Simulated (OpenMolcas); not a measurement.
# A workflow on SnHClOF2 (SMILES [OH][Sn]([F])([F])[Cl]), part 2 of 3

OpenMolcas 26.06.

## 5. The energy along one coordinate at SC-NEVPT2(2,2)/ANO-RCC-VDZP (DKH2, RICD fitting, pt2 variant SC-NEVPT2) (run 4)

step4.inp reads:

```
>>> COPY $CurrDir/step2.RasOrb $Project.RasOrb
>>> ForEach K in (1, 2, 3, 4, 5, 6, 7, 8, 9)

&GATEWAY
  Coord=$CurrDir/point$K.xyz
  Basis=ANO-RCC-VDZP
  Group=NoSym
  RICD

&SEWARD

&RASSCF
  FileOrb=$Project.RasOrb
  Spin=1
  Nactel=2 0 0
  Inactive=46
  Ras2=2
  OrbListing=Nothing

&CASPT2
  SC-NEVPT2
  Frozen=26
>>> EndDo
```

The run is started by

```sh
$ export MOLCAS_MEM=1860
$ pymolcas step4.inp > step4.log
```

Output:

```text
--- Start Module: gateway ---

                                              &GATEWAY

                       available to each process: 1.9 GB of memory, 1 thread

++    Symmetry information:
      ---------------------

                    Character Table for C1

                             E
                    a        1  x, y, xy, Rz, z, xz, Ry, yz, Rx, I
--

++    Basis set information:
      ----------------------

      Basis set label: O.ANO-RCC...3S2P1D.

      Electronic valence basis set:
      ------------------
      Associated Effective Charge   8.000000 au
      Associated Actual Charge      8.000000 au
      Nuclear Model: Point charge

      Shell  nPrim  nBasis  Cartesian Spherical Contaminant
         s      14       3        X
         p       9       2        X
         d       4       1                 X

      Basis set label: SN.ANO-RCC...6S5P3D1F.

      Electronic valence basis set:
      ------------------
      Associated Effective Charge  50.000000 au
      Associated Actual Charge     50.000000 au
      Nuclear Model: Point charge

      Shell  nPrim  nBasis  Cartesian Spherical Contaminant
         s      22       6        X
         p      19       5        X
         d      13       3                 X
         f       5       1                 X

      Basis set label: F.ANO-RCC...3S2P1D.

      Electronic valence basis set:
      ------------------
      Associated Effective Charge   9.000000 au
      Associated Actual Charge      9.000000 au
      Nuclear Model: Point charge

      Shell  nPrim  nBasis  Cartesian Spherical Contaminant
         s      14       3        X
         p       9       2        X
         d       4       1                 X

      Basis set label: CL.ANO-RCC...4S3P1D.

      Electronic valence basis set:
      ------------------
      Associated Effective Charge  17.000000 au
      Associated Actual Charge     17.000000 au
      Nuclear Model: Point charge

      Shell  nPrim  nBasis  Cartesian Spherical Contaminant
         s      17       4        X
         p      12       3        X
         d       5       1                 X

      Basis set label: H.ANO-RCC...2S1P.

      Electronic valence basis set:
      ------------------
      Associated Effective Charge   1.000000 au
      Associated Actual Charge      1.000000 au
      Nuclear Model: Point charge

      Shell  nPrim  nBasis  Cartesian Spherical Contaminant
         s       8       2        X
         p       4       1        X
--

++    Molecular structure info:
      -------------------------

                    ************************************************
                    **** Cartesian Coordinates / bohr, angstrom ****
                    ************************************************

     Center  Label                x              y              z                     x              y              z
        1      O1              -1.037484       0.620820       2.781533             -0.549013       0.328524       1.471924
        2      SN2              0.316316      -0.247698      -0.475977              0.167387      -0.131076      -0.251876
        3      F3               3.585731      -1.534223       0.098878              1.897487      -0.811876       0.052324
        4      F4              -1.565285      -2.914857      -1.935223             -0.828313      -1.542476      -1.024076
        5      CL5              0.461824       2.995639      -3.304708              0.244387       1.585224      -1.748776
        6      H6              -2.484990       1.380634       2.707033             -1.315000       0.730600       1.432500

                    ***************************************
                    *    InterNuclear Distances / bohr    *
                    ***************************************

               1 O1            2 SN2           3 F3            4 F4            5 CL5           6 H6
    1 O1       0.000000
    2 SN2      3.632970        0.000000
    3 F3       5.763243        3.560152        0.000000
    4 F4       5.918393        3.575410        5.707598        0.000000
    5 CL5      6.702986        4.306057        6.470150        6.396767        0.000000
    6 H6       1.636502        4.542062        7.221670        6.391216        6.887160        0.000000

                    *******************************************
                    *    InterNuclear Distances / angstrom    *
                    *******************************************

               1 O1            2 SN2           3 F3            4 F4            5 CL5           6 H6
    1 O1       0.000000
    2 SN2      1.922485        0.000000
    3 F3       3.049777        1.883951        0.000000
    4 F4       3.131879        1.892026        3.020331        0.000000
    5 CL5      3.547067        2.278667        3.423856        3.385023        0.000000
    6 H6       0.866000        2.403556        3.821543        3.382086        3.644528        0.000000
--

            Nuclear Potential Energy            687.48228709 au

--- Stop Module: gateway /rc=_RC_ALL_IS_WELL_ ---
--- Module gateway spent 13 seconds ---

--- Start Module: seward ---

                                              &SEWARD

                       available to each process: 1.9 GB of memory, 1 thread

[... 123 lines left out ...]
                                         RASSCF iterations: Energy and convergence statistics
[... 23 lines left out ...]
      conf/sym  11     Coeff  Weight
[... 24 lines left out ...]
      Final state energy(ies):
[... 112 lines left out ...]
      Spin density orbitals for root   1 are written to the SPDORB.1 file
[... 93 lines left out ...]
      Reference energy:       -6908.1429202430
[... 16 lines left out ...]
      Total energy:           -6909.2577390303
[... 295 lines left out ...]
      Convergence after 14 iterations
[... 16 lines left out ...]
      Natural orbitals and occupation numbers for root  1
[... 23 lines left out ...]
::    RASSCF root number  1 Total energy:  -6908.15545802
[... 121 lines left out ...]
 ###    WARNING: User changed nr of frozen orbitals.                         ###
[... 84 lines left out ...]
      Total energy:           -6909.2731474785
[... 15 lines left out ...]
      Reference weight:           0.76878
[... 301 lines left out ...]
      Note: transformation to natural orbitals
[... 12 lines left out ...]
      *                                                    Final results                                                     *
[... 20 lines left out ...]
      Von Neumann Entropy (Root   1) =  0.10454
[... 166 lines left out ...]
      Imaginary shift                            0.00
[... 40 lines left out ...]
      Reference weight:           0.76712
[... 27 lines left out ...]
::    SC-NEVPT2 Root  1     Total energy:  -6909.26889980
[... 290 lines left out ...]
      printout of CI-coefficients larger than  0.05 for root  1
[... 12 lines left out ...]
++    Final optimization conditions:
[... 46 lines left out ...]
      Dipole Moment (debye):
[... 155 lines left out ...]
 Compute H0 matrices for state    1
[... 29 lines left out ...]
  FINAL SC-NEVPT2 RESULT:
[... 220 lines left out ...]
      Nuclear repulsion energy =  683.76339177
[... 91 lines left out ...]
      energy=   -6908.085504
[... 15 lines left out ...]
      RASSCF energy for state  1                  -6908.08550412
[... 121 lines left out ...]
      Natural orbitals for root   1 are written to the RASORB.1 file
[... 92 lines left out ...]
  FINAL PC-NEVPT2 RESULT:
[... 15 lines left out ...]
      Reference energy:       -6908.0855041213
[... 287 lines left out ...]
                                         RASSCF iterations: Energy and convergence statistics
[... 23 lines left out ...]
      conf/sym  11     Coeff  Weight
[... 24 lines left out ...]
      Final state energy(ies):
[... 112 lines left out ...]
      Spin density orbitals for root   1 are written to the SPDORB.1 file
[... 93 lines left out ...]
      Reference energy:       -6908.0437659333
[... 16 lines left out ...]
      Total energy:           -6909.1535300611
[... 295 lines left out ...]
      Convergence after 16 iterations
[... 16 lines left out ...]
      Natural orbitals and occupation numbers for root  1
[... 23 lines left out ...]
::    RASSCF root number  1 Total energy:  -6908.01209281
[... 121 lines left out ...]
 ###    WARNING: User changed nr of frozen orbitals.                         ###
[... 84 lines left out ...]
      Total energy:           -6909.1111141253
[... 15 lines left out ...]
      Reference weight:           0.76983
[... 301 lines left out ...]
      Note: transformation to natural orbitals
[... 12 lines left out ...]
      *                                                    Final results                                                     *
[... 20 lines left out ...]
      Von Neumann Entropy (Root   1) =  0.88745
[... 166 lines left out ...]
      Imaginary shift                            0.00
[... 40 lines left out ...]
      Reference weight:           0.77265
[... 27 lines left out ...]
::    SC-NEVPT2 Root  1     Total energy:  -6909.08334546
[... 290 lines left out ...]
      printout of CI-coefficients larger than  0.05 for root  1
[... 12 lines left out ...]
++    Final optimization conditions:
[... 46 lines left out ...]
      Dipole Moment (debye):
[... 60 lines left out ...]
      NBO located      1.000 non-bonded electrons on atom SN2
      NBO located      1.000 non-bonded electrons on atom F3
      NBO located      1.014 non-bonded electrons on atom F3
      NBO located      1.004 non-bonded electrons on atom F3
      NBO located      1.000 non-bonded electrons on atom F4
      NBO located      1.012 non-bonded electrons on atom F4
      NBO located      0.999 non-bonded electrons on atom CL5
      NBO located      1.000 non-bonded electrons on atom CL5
      NBO located      1.000 non-bonded electrons on atom CL5
      NBO located      1.000 non-bonded electrons on atom CL5
      NBO located      1.000 non-bonded electrons on atom CL5
      NBO located      1.000 non-bonded electrons on atom CL5
      The remaining   12.664 electrons are to be considered as diffuse
--

--

      Average orbitals are written to the RASORB file
      Natural orbitals for root   1 are written to the RASORB.1 file
      Spin density orbitals for root   1 are written to the SPDORB.1 file

--- Stop Module: rasscf /rc=_RC_ALL_IS_WELL_ ---
--- Module rasscf spent 14 seconds ---

--- Start Module: caspt2 ---

                                              &CASPT2

                       available to each process: 1.9 GB of memory, 1 thread

 ###############################################################################
 ###    WARNING: User changed nr of frozen orbitals.                         ###
 ###############################################################################

++    Wave function specifications:
      -----------------------------

      Number of closed shell electrons          40
      Number of electrons in active shells       2
      Max number of holes in RAS1 space          0
      Max number of electrons in RAS3 space      0
      Number of inactive orbitals               20
      Number of active orbitals                  2
      Number of secondary orbitals              60
      Spin quantum number                      0.0
      State symmetry                             1
      Number of CSFs                             3
      Number of CASSCF root(s) available         1
      NEVPT2 state passed to geometry opt.       1
      A file JOBMIX will be created
      This is a CASSCF or RASSCF reference function
--

++    Orbital specifications:
      -----------------------

      Symmetry species                           1
                                                 a
      Frozen orbitals                           26
      Inactive orbitals                         20
      Active orbitals                            2
      Secondary orbitals                        60
      Deleted orbitals                           0
      Number of basis functions                108
--

++    NEVPT2 specifications:
      ----------------------

      Type of calculation                        SS-NEVPT2
      Internal contraction for energies          partially and strongly contracted
                                                 (PC-NEVPT2 and SC-NEVPT2)
      Denominator threshold for SC-NEVPT2        1.00E-09
      Fock operator                              state-specific
      0th-order Hamiltonian                      DYALL
      IPEA shift                                 0.00
      Real shift                                 0.00
      Imaginary shift                            0.00
      The input orbitals will be transformed to quasi-canonical
--

--------------------------------------------------------------------------------
 Estimated memory requirements:
  POLY3 :                   250070
  RHS:                     1045496
  SIGMA :                  1018600
  PRPCTL:                        0
 Available workspace:    232484812

++ NEVPT2 computation for group   1

********************************************************************************
 Multi-State initialization phase begins for group   1
--------------------------------------------------------------------------------
********************************************************************************
 Compute H0 matrices for state    1
--------------------------------------------------------------------------------
--------------------------------------------------------------------------------
 H0 matrices have been computed.

********************************************************************************
  NEVPT2 EQUATION SOLUTION
--------------------------------------------------------------------------------

  Total nr of NEVPT2 parameters:
   Before reduction:      930920
   After  reduction:      919600

 Variance of |WF0>:       5.1124323545
-----------------------------------------------------------------------------------------------------------------------------

  FINAL PC-NEVPT2 RESULT:

      Reference energy:       -6907.9865914541
      E2 (Non-variational):      -1.0857804053
      E2 (Variational):          -1.0857804053
      Total energy:           -6909.0723718593
      Residual norm:              0.0000000000
      Reference weight:           0.77394

      Contributions to the PC-NEVPT2 correlation energy
      Active & Virtual Only:         -0.0000947330
      One Inactive Excited:          -0.0497274459
      Two Inactive Excited:          -1.0359582263

  FINAL SC-NEVPT2 RESULT:

      Reference energy:       -6907.9865914541
      E2 (Non-variational):      -1.0857022637
      E2 (Variational):          -1.0857022637
      Total energy:           -6909.0722937177
      Residual norm:              0.0000000000
      Reference weight:           0.77406

      Contributions to the SC-NEVPT2 correlation energy
      Active & Virtual only:         -0.0000947495
      One Inactive Excited:          -0.0496497663
      Two Inactive Excited:          -1.0359577478

   (Skip denominator check etc. with SC-NEVPT2 wavefunction)

   (Skipping property calculation,
    use PROP keyword to activate)
--

  Total SC-NEVPT2 energies:
::    SC-NEVPT2 Root  1     Total energy:  -6909.07229372

  A NEW JOBIPH FILE NAMED 'JOBMIX' IS PREPARED.
********************************************************************************
--- Stop Module: caspt2 /rc=_RC_ALL_IS_WELL_ ---
--- Module caspt2 spent 2 seconds ---

>>> END FOREACH

.##################.
.# Happy landing! #.
.##################.

    Timing: Wall=341.79 User=315.01 System=17.52
```

Wall time 5.7 min (1 thread of Intel Xeon Platinum 8259CL at 2.50GHz (Skylake/Cascade Lake), shared host); peak memory 0.37 GiB.

The scan, from its lowest point:

```csv
H6–O1 (Å),energy (kJ/mol)
0.866,40.2
0.962,0.0
1.058,10.9
1.203,73.0
1.395,183.0
1.636,313.8
1.924,425.7
2.309,498.1
2.886,527.1
```

(Part 2 of 3 ends here.)
